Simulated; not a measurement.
# W: one candidate structure

Aim: relax W from this start, hcp type (P6_3/mmc, No. 194), and see where it ends.

Computed with an electronic-structure code (DFT r2SCAN, scalar-relativistic, plane waves, PAW, unless a step's input says otherwise).

### Step 1. The structure to begin with

The structure is hexagonal, space group P6_3/mmc (No. 194). Conventional cell: a = 2.913 Å, b = 2.913 Å, c = 4.729 Å, α = 90.00°, β = 90.00°, γ = 120.00°. Around W (site symmetry -6m2) lie 12 W at 2.90 to 2.91 Å.

As a file:

```xyz
2
Lattice="2.9135 0.0000 0.0000 -1.4567 2.5231 0.0000 0.0000 0.0000 4.7287" Properties=species:S:1:pos:R:3 pbc="T T T"
W     0.0000    1.6821    1.1822
W     1.4567    0.8410    3.5465
```

### Step 2. Quick check of gap, pressure and forces

input.yaml reads:

```yaml
crystal:
  lattice:
    - [2.9134635405, 0.0, 0.0]
    - [-1.4567317703, 2.5231334391, 0.0]
    - [0.0, 0.0, 4.7287056219]
  atoms:
    - { symbol: W, position: [0.3333333333, 0.6666666667, 0.25] }
    - { symbol: W, position: [0.6666666667, 0.3333333333, 0.75] }
basis:
  ecutwfc: 500
kpoints:
  mp_grid: { grid: [9, 9, 4] }
hamiltonian:
  xc: r2scan
scf:
  occupations: { method: gaussian, width: 0.1 }
  lower_state_search: "off"
output:
  forces: true
  stress: true
  eigenvalues: true
```

The program printed, shortened:

```text
Warning: RAYON_NUM_THREADS=1 ignored (pool sized by the plan → 1); use --threads N
[...]
Pseudopotentials: kind: paw
Pseudopotential: W, paw, valence charge 14, recommended cutoff 500 eV (meta_gga), W.paw
Functional definition: r2SCAN
[...]
Crystal: 2 atoms, lattice volume = 34.761 Å³
Basis set: ecut = 500 eV, 881 PW (Γ), exchange–correlation on 96×96×144 points (64 copies of the dense FFT grid, shifted against one another)
Bands: 18, of which v1, the nominal top of the filled ones, is band 14 counted from 1 (13 counted from 0)
Symmetry: 24 space group operations
Space group: P63/mmc (ITA 194), of the structure as read, at distance tolerance 3.3e-5 Å
k-points: 36 of 324
[...]
SCF converged after 6 iterations
Free energy (F): -20793.121478 eV
[...]
E sigma→0 (E₀):  -20793.115799 eV
Entropy (-TS):   -0.011358 eV (-5.679 meV/atom)
Fermi energy:    19.780844 eV
[...]
--- Forces (eV/Å), atoms counted from 1 ---
  atom   1  W     -0.00000000     0.00000000     0.00000000
  atom   2  W      0.00000000    -0.00000000    -0.00000000
[...]
--- Stress (GPa, compression-positive) ---
      -25.359522      -0.000000      -0.000000
       -0.000000     -25.359522       0.000000
       -0.000000       0.000000      -3.745184
  P = ⅓ Tr σ = -18.1547 GPa (-181.547 kbar)
--- Band table (eV; the first three rows and the last of 36) ---
  k-point 0: bands = ["-55.8396", "-55.7459", "-19.9011", "-19.0488", "-19.0488", "-18.9094", "-18.9094", "-18.8783", "10.6082", "14.2025", "19.2691", "19.3508", "19.3508", "20.1268", "20.1268", "20.1602", "21.1136", "21.1136"]
[...]
```

Wall time 2.4 s (1 thread of an x86-64 CPU, shared host); peak memory 0.44 GiB.

The probe gives pressure -18.2 GPa, largest force 0.00 eV/Å, gap on this mesh none (metal). Stress or forces are large, so a loose relaxation on a coarse mesh comes first.

### Step 3. Coarse relaxation

Changes to input.yaml since step 2:

```diff
@@ -11,3 +11,3 @@
 kpoints:
-  mp_grid: { grid: [9, 9, 4] }
+  mp_grid: { grid: [6, 6, 4] }
 hamiltonian:
@@ -21 +21,6 @@
   eigenvalues: true
+relax:
+  adjacent_minimum: "off"
+  f_tol: 0.04
+  max_steps: 70
+  cell: { stress_tol: 0.4 }
```

The program printed:

```text
Warning: RAYON_NUM_THREADS=1 ignored (pool sized by the plan → 1); use --threads N
Engine: dft, x86_64-unknown-linux-gnu
Pseudopotentials: kind: paw
Pseudopotential: W, paw, valence charge 14, recommended cutoff 500 eV (meta_gga), W.paw
Functional definition: r2SCAN
  parameter k0 = 0.174
  parameter k1 = 0.065
  parameter a1 = 4.9479
  exchange = r2scan_x(k0 = k0, k1 = k1, a1 = a1)
  correlation = r2scan_c
Crystal: 2 atoms, lattice volume = 34.761 Å³
Basis set: ecut = 500 eV, 881 PW (Γ), exchange–correlation on 96×96×144 points (64 copies of the dense FFT grid, shifted against one another)
Bands: 18, of which v1, the nominal top of the filled ones, is band 14 counted from 1 (13 counted from 0)
Symmetry: 24 space group operations
Space group: P63/mmc (ITA 194), of the structure as read, at distance tolerance 3.3e-5 Å
k-points: 21 of 144
Non-local potential: W, projectors of the file, l = 0: 3, l = 1: 2, l = 2: 2, l = 3: 1
PAW form: soft (Blöchl's): semilocal exchange-correlation on the pseudo side does not see the compensation charge
PAW frozen core: W, regenerated for the run's functional (the file was generated under x = pbe(κ = 0.804, μ = 0.2195149727645171), c = pbe(β = 0.06672455060314922))
PAW one-centre angular grid: W, 590 points (default); XC on 160 Gauss nodes
Initial density: superposition of atomic densities (neutral atoms: chi_scale 0, normalization atom), corrected by the library's trained network
Initial wavefunctions: pseudopotential atomic-orbital guess
Functional: x = r2scan, c = r2scan; τ floored in thin density (d = 2e-4 eV/Å³)
SCF iter   1: F=-20793.104794 eV  HF=-20793.096313 eV  |F-HF|=8.48e-3  |Δ(HF+E_count)|=         —  Δρ=8.25e-3  dr2=1.80e-2  dr2_τ=6.95e-2  ethr=1.77e-3  ⟨swp⟩=5.2  Hψ=1769  notcnv=0
preconditioner: auto → none  [metal: Δε(μ)=0.037 eV  Ē_g=5.136 eV  σ=0.100 eV  W_gap=0.20  n_scr=8 (ndim 8)  ℏωp=21.8 eV  f_vac=0.000  D(μ)=4.69/eV (n_scr^D=66)  sad-step TF]
SCF iter   2: F=-20793.109176 eV  HF=-20793.110421 eV  |F-HF|=1.25e-3  |Δ(HF+E_count)|=   1.41e-2  Δρ=4.91e-3  dr2=6.19e-3  dr2_τ=2.89e-4  ethr=6.41e-5  ⟨swp⟩=2.2  Hψ=724  notcnv=0
SCF iter   3: F=-20793.110546 eV  HF=-20793.110557 eV  |F-HF|=1.09e-5  |Δ(HF+E_count)|=   1.36e-4  Δρ=5.19e-4  dr2=7.64e-5  dr2_τ=8.08e-6  ethr=2.21e-5  ⟨swp⟩=2.0  Hψ=588  notcnv=0
SCF iter   4: F=-20793.110557 eV  HF=-20793.110555 eV  |F-HF|=1.87e-6  |Δ(HF+E_count)|=   2.36e-6  Δρ=1.32e-4  dr2=2.49e-6  dr2_τ=5.11e-7  ethr=2.73e-7  ⟨swp⟩=2.2  Hψ=522  notcnv=0
SCF iter   5: F=-20793.110557 eV  HF=-20793.110557 eV  |F-HF|=2.00e-7  |Δ(HF+E_count)|=   2.27e-6  Δρ=3.11e-5  dr2=3.09e-7  dr2_τ=5.74e-8  ethr=8.89e-9  ⟨swp⟩=2.9  Hψ=696  notcnv=0
SCF iter   6: F=-20793.110557 eV  HF=-20793.110557 eV  |F-HF|=7.13e-10  |Δ(HF+E_count)|=   1.10e-7  Δρ=4.93e-6  dr2=3.83e-9  dr2_τ=2.01e-9  ethr=3.57e-10  ⟨swp⟩=5.9  Hψ=1653  notcnv=0
SCF 1 converged in 6 iterations: F = -20793.110557 eV  dr2 = 3.83e-9
relax step   1: F+E_penalty+E_count = -20793.11055690 eV  Δ(F+E_penalty+E_count) = +0.000e0 eV  max|allowed force component| = 5.551e-17 eV/Å  Δτ_max = 0.0000 Å  P = -17.823 GPa  Ω = 34.761 Å³  (6 SCF iters, dr2 threshold 1.00e-7 eV, accepted)
Crystal: 2 atoms, lattice volume = 31.227 Å³
Basis set: ecut = 500 eV, 761 PW (Γ), exchange–correlation on 96×96×144 points (64 copies of the dense FFT grid, shifted against one another)
Initial density: handed on by an earlier stage of this run
Initial wavefunctions: those handed on with the density
iter 1 solved again at ethr=8.44e-5 eV; its pass at ethr=3.10e-3 eV (dr2=2.36e-2 eV) is discarded
SCF iter   1: F=-20793.300285 eV  HF=-20792.937822 eV  |F-HF|=3.62e-1  |Δ(HF+E_count)|=         —  Δρ=1.01e-2  dr2=2.44e-2  dr2_τ=4.86e-1  ethr=8.44e-5  ⟨swp⟩=1.2  Hψ=2448  notcnv=0
preconditioner: auto → Kerker (q_TF=auto, 2.679 Å⁻¹)  [metal: Δε(μ)=0.041 eV  Ē_g=5.817 eV  σ=0.100 eV  W_gap=0.22  n_scr=10 (ndim 8)  ℏωp=23.0 eV  f_vac=0.000  D(μ)=2.45/eV (n_scr^D=34)]
SCF iter   2: F=-20793.318817 eV  HF=-20793.318212 eV  |F-HF|=6.06e-4  |Δ(HF+E_count)|=   3.80e-1  Δρ=7.70e-3  dr2=1.14e-2  dr2_τ=4.78e-4  ethr=8.44e-5  ⟨swp⟩=2.0  Hψ=825  notcnv=0
SCF iter   3: F=-20793.320591 eV  HF=-20793.320209 eV  |F-HF|=3.83e-4  |Δ(HF+E_count)|=   2.00e-3  Δρ=9.91e-4  dr2=2.33e-4  dr2_τ=5.14e-4  ethr=4.07e-5  ⟨swp⟩=2.4  Hψ=681  notcnv=0
SCF iter   4: F=-20793.320642 eV  HF=-20793.320613 eV  |F-HF|=2.88e-5  |Δ(HF+E_count)|=   4.05e-4  Δρ=6.16e-4  dr2=5.40e-5  dr2_τ=1.03e-5  ethr=8.32e-7  ⟨swp⟩=2.4  Hψ=728  notcnv=0
SCF iter   5: F=-20793.320647 eV  HF=-20793.320646 eV  |F-HF|=3.66e-7  |Δ(HF+E_count)|=   3.33e-5  Δρ=1.17e-4  dr2=3.05e-6  dr2_τ=8.54e-7  ethr=1.93e-7  ⟨swp⟩=2.8  Hψ=679  notcnv=0
SCF iter   6: F=-20793.320647 eV  HF=-20793.320647 eV  |F-HF|=3.40e-7  |Δ(HF+E_count)|=   5.65e-7  Δρ=6.44e-5  dr2=7.82e-7  dr2_τ=1.19e-7  ethr=1.09e-8  ⟨swp⟩=2.0  Hψ=629  notcnv=0
SCF iter   7: F=-20793.320647 eV  HF=-20793.320647 eV  |F-HF|=2.47e-8  |Δ(HF+E_count)|=   4.73e-7  Δρ=1.45e-5  dr2=3.55e-8  dr2_τ=7.62e-9  ethr=7.14e-10  ⟨swp⟩=3.1  Hψ=1574  notcnv=0
SCF 2 converged in 7 iterations: F = -20793.320647 eV  dr2 = 3.55e-8
relax step   2: F+E_penalty+E_count = -20793.32064749 eV  Δ(F+E_penalty+E_count) = -2.101e-1 eV  max|allowed force component| = 3.701e-17 eV/Å  Δτ_max = 0.0000 Å  P = +13.740 GPa  Ω = 31.227 Å³  energy of the carried Pulay correction = +2.065e-3 eV  (7 SCF iters, dr2 threshold 2.00e-7 eV, accepted)
Crystal: 2 atoms, lattice volume = 32.076 Å³
Basis set: ecut = 500 eV, 785 PW (Γ), exchange–correlation on 96×96×144 points (64 copies of the dense FFT grid, shifted against one another)
iter 1 solved again at ethr=6.85e-5 eV; its pass at ethr=3.10e-3 eV (dr2=1.92e-2 eV) is discarded
SCF iter   1: F=-20793.448364 eV  HF=-20793.399426 eV  |F-HF|=4.89e-2  |Δ(HF+E_count)|=         —  Δρ=8.36e-3  dr2=2.02e-2  dr2_τ=8.13e-2  ethr=6.85e-5  ⟨swp⟩=1.0  Hψ=2304  notcnv=0
preconditioner: auto → none  [insulator: Δε(μ)=0.204 eV  Ē_g=5.716 eV  σ=0.100 eV  W_gap=0.50  n_scr=10 (ndim 8)  ℏωp=22.7 eV  f_vac=0.000  D(μ)=1.95/eV (n_scr^D=22)  ε∞_Penn≈16.8]
SCF iter   2: F=-20793.459323 eV  HF=-20793.458746 eV  |F-HF|=5.77e-4  |Δ(HF+E_count)|=   5.93e-2  Δρ=2.98e-3  dr2=8.28e-4  dr2_τ=3.32e-4  ethr=6.85e-5  ⟨swp⟩=2.0  Hψ=763  notcnv=0
SCF iter   3: F=-20793.459418 eV  HF=-20793.459268 eV  |F-HF|=1.50e-4  |Δ(HF+E_count)|=   5.21e-4  Δρ=1.61e-3  dr2=2.30e-4  dr2_τ=1.22e-5  ethr=2.96e-6  ⟨swp⟩=1.6  Hψ=533  notcnv=0
SCF iter   4: F=-20793.459443 eV  HF=-20793.459445 eV  |F-HF|=1.83e-6  |Δ(HF+E_count)|=   1.77e-4  Δρ=1.04e-4  dr2=3.01e-6  dr2_τ=2.23e-6  ethr=8.22e-7  ⟨swp⟩=2.6  Hψ=701  notcnv=0
SCF iter   5: F=-20793.459449 eV  HF=-20793.459449 eV  |F-HF|=3.15e-8  |Δ(HF+E_count)|=   3.51e-6  Δρ=1.65e-5  dr2=3.39e-8  dr2_τ=1.25e-8  ethr=7.14e-10  ⟨swp⟩=7.0  Hψ=1866  notcnv=0
SCF iter   6: F=-20793.459449 eV  HF=-20793.459449 eV  |F-HF|=1.86e-9  |Δ(HF+E_count)|=   3.66e-8  Δρ=4.01e-6  dr2=2.23e-9  dr2_τ=5.63e-10  ethr=1.21e-10  ⟨swp⟩=2.0  Hψ=1258  notcnv=0
SCF 3 converged in 6 iterations: F = -20793.459449 eV  dr2 = 2.23e-9
relax step   3: F+E_penalty+E_count = -20793.45944864 eV  Δ(F+E_penalty+E_count) = -1.388e-1 eV  max|allowed force component| = 5.204e-17 eV/Å  Δτ_max = 0.0000 Å  P = +5.539 GPa  Ω = 32.076 Å³  energy of the carried Pulay correction = +1.570e-3 eV  (6 SCF iters, dr2 threshold 2.00e-7 eV, accepted)
Crystal: 2 atoms, lattice volume = 32.648 Å³
Basis set: ecut = 500 eV, 823 PW (Γ), exchange–correlation on 96×96×144 points (64 copies of the dense FFT grid, shifted against one another)
iter 1 solved again at ethr=1.94e-5 eV; its pass at ethr=3.10e-3 eV (dr2=5.42e-3 eV) is discarded
SCF iter   1: F=-20793.475525 eV  HF=-20793.452806 eV  |F-HF|=2.27e-2  |Δ(HF+E_count)|=         —  Δρ=4.05e-3  dr2=5.60e-3  dr2_τ=3.30e-2  ethr=1.94e-5  ⟨swp⟩=1.2  Hψ=2400  notcnv=0
preconditioner: auto → Kerker (q_TF=auto, 2.659 Å⁻¹)  [metal: Δε(μ)=0.085 eV  Ē_g=5.629 eV  σ=0.100 eV  W_gap=0.45  n_scr=10 (ndim 8)  ℏωp=22.5 eV  f_vac=0.000  D(μ)=1.19/eV (n_scr^D=4)]
SCF iter   2: F=-20793.478756 eV  HF=-20793.479035 eV  |F-HF|=2.79e-4  |Δ(HF+E_count)|=   2.62e-2  Δρ=1.80e-3  dr2=9.24e-4  dr2_τ=7.35e-5  ethr=1.94e-5  ⟨swp⟩=2.0  Hψ=711  notcnv=0
preconditioner: auto → none  [insulator: Δε(μ)=0.103 eV  Ē_g=5.629 eV  σ=0.100 eV  W_gap=0.53  n_scr=10 (ndim 8)  ℏωp=22.5 eV  f_vac=0.000  D(μ)=1.06/eV (n_scr^D=2)  ε∞_Penn≈17.0]
SCF iter   3: F=-20793.478901 eV  HF=-20793.478962 eV  |F-HF|=6.11e-5  |Δ(HF+E_count)|=   7.30e-5  Δρ=6.01e-4  dr2=1.35e-4  dr2_τ=1.08e-5  ethr=3.30e-6  ⟨swp⟩=2.3  Hψ=571  notcnv=0
SCF iter   4: F=-20793.478932 eV  HF=-20793.478935 eV  |F-HF|=2.97e-6  |Δ(HF+E_count)|=   2.75e-5  Δρ=2.02e-4  dr2=1.39e-5  dr2_τ=5.75e-7  ethr=4.81e-7  ⟨swp⟩=2.4  Hψ=581  notcnv=0
SCF iter   5: F=-20793.478933 eV  HF=-20793.478934 eV  |F-HF|=4.90e-7  |Δ(HF+E_count)|=   6.82e-7  Δρ=9.69e-5  dr2=2.84e-6  dr2_τ=2.10e-7  ethr=4.96e-8  ⟨swp⟩=1.4  Hψ=440  notcnv=0
SCF iter   6: F=-20793.478934 eV  HF=-20793.478934 eV  |F-HF|=2.91e-8  |Δ(HF+E_count)|=   3.45e-9  Δρ=2.13e-5  dr2=1.40e-7  dr2_τ=5.18e-9  ethr=7.14e-10  ⟨swp⟩=3.2  Hψ=1567  notcnv=0
SCF 4 converged in 6 iterations: F = -20793.478934 eV  dr2 = 1.40e-7
relax step   4: F+E_penalty+E_count = -20793.47893381 eV  Δ(F+E_penalty+E_count) = -1.949e-2 eV  max|allowed force component| = 4.742e-17 eV/Å  Δτ_max = 0.0000 Å  P = +0.942 GPa  Ω = 32.648 Å³  energy of the carried Pulay correction = +1.243e-3 eV  (6 SCF iters, dr2 threshold 2.00e-7 eV, accepted)
Crystal: 2 atoms, lattice volume = 32.687 Å³
iter 1 solved again at ethr=9.37e-7 eV; its pass at ethr=3.10e-3 eV (dr2=2.62e-4 eV) is discarded
SCF iter   1: F=-20793.480966 eV  HF=-20793.480193 eV  |F-HF|=7.74e-4  |Δ(HF+E_count)|=         —  Δρ=8.58e-4  dr2=2.63e-4  dr2_τ=1.45e-3  ethr=9.37e-7  ⟨swp⟩=1.3  Hψ=2256  notcnv=0
preconditioner: auto → none  [insulator: Δε(μ)=0.111 eV  Ē_g=5.614 eV  σ=0.100 eV  W_gap=0.57  n_scr=10 (ndim 8)  ℏωp=22.5 eV  f_vac=0.000  D(μ)=1.04/eV (n_scr^D=2)  ε∞_Penn≈17.1]
SCF iter   2: F=-20793.481110 eV  HF=-20793.481105 eV  |F-HF|=5.91e-6  |Δ(HF+E_count)|=   9.12e-4  Δρ=1.88e-4  dr2=3.87e-6  dr2_τ=3.73e-6  ethr=9.37e-7  ⟨swp⟩=2.0  Hψ=714  notcnv=0
SCF iter   3: F=-20793.481114 eV  HF=-20793.481112 eV  |F-HF|=1.31e-6  |Δ(HF+E_count)|=   7.73e-6  Δρ=9.68e-5  dr2=9.66e-7  dr2_τ=7.30e-8  ethr=7.14e-10  ⟨swp⟩=6.9  Hψ=1817  notcnv=0
SCF iter   4: F=-20793.481114 eV  HF=-20793.481114 eV  |F-HF|=8.32e-9  |Δ(HF+E_count)|=   1.47e-6  Δρ=7.07e-6  dr2=1.73e-8  dr2_τ=5.81e-9  ethr=7.14e-10  ⟨swp⟩=3.0  Hψ=1531  notcnv=0
SCF 5 converged in 4 iterations: F = -20793.481114 eV  dr2 = 1.73e-8
relax step   5: F+E_penalty+E_count = -20793.48111371 eV  Δ(F+E_penalty+E_count) = -2.180e-3 eV  max|allowed force component| = 8.789e-17 eV/Å  Δτ_max = 0.0000 Å  P = +0.338 GPa  Ω = 32.687 Å³  energy of the carried Pulay correction = +1.217e-3 eV  (4 SCF iters, dr2 threshold 2.00e-7 eV, accepted)
Crystal: 2 atoms, lattice volume = 32.721 Å³
iter 1 solved again at ethr=3.82e-9 eV; its pass at ethr=3.10e-3 eV (dr2=1.07e-6 eV) is discarded
SCF iter   1: F=-20793.481135 eV  HF=-20793.481092 eV  |F-HF|=4.36e-5  |Δ(HF+E_count)|=         —  Δρ=5.88e-5  dr2=1.15e-6  dr2_τ=4.61e-5  ethr=3.82e-9  ⟨swp⟩=3.5  Hψ=2403  notcnv=0
preconditioner: auto → none  [insulator: Δε(μ)=0.105 eV  Ē_g=5.608 eV  σ=0.100 eV  W_gap=0.54  n_scr=10 (ndim 8)  ℏωp=22.5 eV  f_vac=0.000  D(μ)=1.06/eV (n_scr^D=2)  ε∞_Penn≈17.1]
SCF iter   2: F=-20793.481137 eV  HF=-20793.481137 eV  |F-HF|=1.83e-7  |Δ(HF+E_count)|=   4.53e-5  Δρ=2.96e-5  dr2=1.01e-7  dr2_τ=3.48e-8  ethr=7.14e-10  ⟨swp⟩=4.0  Hψ=1694  notcnv=0
SCF 6 converged in 2 iterations: F = -20793.481137 eV  dr2 = 1.01e-7
relax step   6: F+E_penalty+E_count = -20793.48113704 eV  Δ(F+E_penalty+E_count) = -2.333e-5 eV  max|allowed force component| = 2.776e-17 eV/Å  Δτ_max = 0.0000 Å  P = +0.011 GPa  Ω = 32.721 Å³  energy of the carried Pulay correction = +1.198e-3 eV  (2 SCF iters, dr2 threshold 2.00e-7 eV, accepted)
Basis set: ecut = 500 eV, 823 PW (Γ), exchange–correlation on 96×96×160 points (64 copies of the dense FFT grid, shifted against one another)
Initial wavefunctions: pseudopotential atomic-orbital guess (no wavefunctions were taken with the density)
iter 1 solved again at ethr=6.05e-8 eV; its pass at ethr=3.10e-3 eV (dr2=1.69e-5 eV) is discarded
SCF iter   1: F=-20793.480478 eV  HF=-20793.480470 eV  |F-HF|=7.17e-6  |Δ(HF+E_count)|=         —  Δρ=2.83e-4  dr2=2.74e-6  dr2_τ=3.29e-5  ethr=6.05e-8  ⟨swp⟩=4.0  Hψ=2934  notcnv=0
preconditioner: auto → none  [insulator: Δε(μ)=0.104 eV  Ē_g=5.608 eV  σ=0.100 eV  W_gap=0.54  n_scr=10 (ndim 8)  ℏωp=22.5 eV  f_vac=0.000  D(μ)=1.06/eV (n_scr^D=2)  ε∞_Penn≈17.1]
SCF iter   2: F=-20793.480475 eV  HF=-20793.480474 eV  |F-HF|=1.37e-6  |Δ(HF+E_count)|=   3.75e-6  Δρ=1.39e-4  dr2=6.46e-7  dr2_τ=1.07e-6  ethr=9.77e-9  ⟨swp⟩=2.3  Hψ=635  notcnv=0
SCF iter   3: F=-20793.480476 eV  HF=-20793.480476 eV  |F-HF|=2.23e-9  |Δ(HF+E_count)|=   1.41e-6  Δρ=8.65e-6  dr2=1.23e-8  dr2_τ=3.41e-9  ethr=2.31e-9  ⟨swp⟩=2.7  Hψ=633  notcnv=0
SCF iter   4: F=-20793.480476 eV  HF=-20793.480476 eV  |F-HF|=8.59e-10  |Δ(HF+E_count)|=   3.53e-9  Δρ=3.06e-6  dr2=1.28e-9  dr2_τ=2.60e-10  ethr=4.57e-12  ⟨swp⟩=5.9  Hψ=1585  notcnv=0
SCF 7 converged in 4 iterations: F = -20793.480476 eV  dr2 = 1.28e-9
relax step   7: F+E_penalty+E_count = -20793.48047554 eV  Δ(F+E_penalty+E_count) = +6.615e-4 eV  max|allowed force component| = 4.163e-17 eV/Å  Δτ_max = 0.0000 Å  P = -0.001 GPa  Ω = 32.721 Å³  stress off target by 2.90e-2 GPa  SCF on the basis re-selected at this cell (its energy is not comparable with the rows above)  (4 SCF iters)
basis re-selected at this cell: Δ(F+E_penalty+E_count) = +6.615e-4 eV, ΔP = -0.012 GPa vs the last step (what re-selecting the basis moved, of the pressure what is left beyond the Pulay correction that the steps carried, after the strain that the cell walked since its last selection, with what the two solves' SCF thresholds leave and, on support functions, any second-order correction that the steps lacked; it is no measure of the basis error at this ecutwfc). The dense FFT grid was sized anew with the basis: this SCF ran on 24×24×40 points, the steps before it on 24×24×36, so part of this shift can come from that change (see relax.cell in the input reference). This SCF's stress stands 2.90e-2 GPa from its target on what of the cell is left free (relax.cell.stress_tol is 4.00e-1 GPa) and its largest allowed force component is 4.16e-17 eV/Å (relax.f_tol is 4.00e-2 eV/Å): within both
SCF converged after 4 iterations
Free energy (F): -20793.480476 eV
Harris-Foulkes:  -20793.480476 eV  (|F-HF|=8.59e-10)
Internal energy: -20793.475167 eV  (E = F + TS)
E sigma→0 (E₀):  -20793.477821 eV
Entropy (-TS):   -0.005309 eV (-2.654 meV/atom)
Fermi energy:    21.186846 eV
--- Per-component energies (eV) ---
  E_band       = -211.901004
  E_kinetic    = 900.060380
  E_local      = -1253.422375  (includes V_loc(G=0)·N_el)
  E_nonlocal   = 2.458163
  E_hartree    = 448.544142
  E_xc         = -497.297619
  E_vxc        = -518.729815  (∫ρ·V_xc dr)
  E_paw        = -17186.195597  (= ΣΔE_a)
  E_vpaw       = -266.171275  (= ΣTr[D̂ρ^β])
  E_aug_tail   = -0.000103  (compensation charges beyond the density's cutoff)
  E_vtau       = 26.815995  (kinetic-family band-sum trace: ∫τ·v_τ [+ j·A + Jᵃ·Aᵃ] dr)
  E_ewald      = -3206.446260
  E_core_change = -1.175898  (= ΣΔE_core)
  E_smearing   = -0.005309  (= −TS)
  E_closure    = 0.000000  (closes the sum)
  Σ components = -20793.480476   (vs F -20793.480476, Δ=0.00e0)
--- Forces (eV/Å), atoms counted from 1 ---
  atom   1  W     -0.00000000     0.00000000     0.00000000
  atom   2  W      0.00000000    -0.00000000    -0.00000000
  max |Σ_I F_I| component: 9.25e-18 eV/Å
--- Stress (GPa, compression-positive) ---
       -0.015915       0.000000       0.000000
        0.000000      -0.015915       0.000000
        0.000000       0.000000       0.028977
  P = ⅓ Tr σ = -0.0010 GPa (-0.010 kbar)
--- Band table (eV; the first three rows and the last of 21) ---
  k-point 0: bands = ["-54.3534", "-54.2764", "-18.4701", "-17.5098", "-17.3004", "-17.3004", "-17.2077", "-17.2077", "11.7450", "15.0332", "19.3688", "20.7364", "20.8624", "20.8624", "21.4359", "21.4359", "23.6153", "23.6153"]
  k-point 1: bands = ["-54.3422", "-54.2877", "-18.3362", "-17.6577", "-17.2869", "-17.2869", "-17.2214", "-17.2214", "12.3387", "14.8121", "19.1386", "19.7377", "20.8223", "20.8223", "21.2401", "21.2401", "24.1149", "24.1149"]
  k-point 2: bands = ["-54.3150", "-54.3150", "-18.0040", "-18.0040", "-17.2542", "-17.2542", "-17.2542", "-17.2542", "13.7478", "13.7478", "18.9168", "18.9168", "20.9251", "20.9251", "20.9251", "20.9251", "25.1018", "25.1018"]
  k-point 20: bands = ["-54.1809", "-54.1809", "-18.2630", "-18.2630", "-18.1390", "-18.1390", "-17.6539", "-17.6539", "17.7269", "17.7269", "18.3254", "18.3254", "19.7914", "19.7914", "21.9560", "21.9560", "25.8072", "25.8072"]
--- Relaxed structure (6 steps of the walk, 6 accepted, 1 SCFs on fresh bases) ---
  F+E_penalty+E_count = -20793.48047554 eV   max|allowed force component| = 4.163e-17 eV/Å   (the final SCF, on the basis selected at the relaxed cell)
  cell:  # Å, volume = 32.7209 Å³
    - [2.75981137838083, 2.734502624416277e-11, 1.9919755562327905e-19]
    - [-1.3799056892140966, 2.390066763317474, -9.959877781334821e-20]
    - [3.2330818218435477e-19, 1.1423698163492627e-33, 4.960618611084612]
  atoms:
    - { symbol: W, position: [0.3333333333333334, 0.6666666666666669, 0.25000000000000006] }
    - { symbol: W, position: [0.6666666666666667, 0.33333333333333337, 0.7500000000000001] }
```

Run time: 14 s. Hardware: 1 thread of an x86-64 CPU, shared host; peak memory 0.45 GiB.

The steps of the relaxation:

```csv
step,energy from step 1 (eV/cell),largest force component (eV/Å),pressure (GPa),volume (Å³)
1,0.0000,0.0000,-17.82,34.76
2,-0.2101,0.0000,13.74,31.23
3,-0.3489,0.0000,5.54,32.08
4,-0.3684,0.0000,0.94,32.65
5,-0.3706,0.0000,0.34,32.69
6,-0.3706,0.0000,0.01,32.72
7,-0.3699,0.0000,0.00,32.72
```

Step 1 is the start. Step 7 repeats the geometry before it on a plane-wave basis chosen anew for that cell, so its energy need not be comparable with the rows above.

|  | before | after | change |
| --- | --- | --- | --- |
| a (Å) | 2.913 | 2.760 | -5.3 % |
| b (Å) | 2.913 | 2.760 | -5.3 % |
| c (Å) | 4.729 | 4.961 | +4.9 % |
| volume (Å³/atom) | 17.38 | 16.36 | -5.9 % |
| shortest distance (Å) | 2.902 | 2.760 | -4.9 % |
| space group (0.01 Å) | P6_3/mmc | P6_3/mmc | same |

Forces and stress were held to the start's 24 operations: a distortion of lower symmetry was not tested.

[end of part 1 of 3]
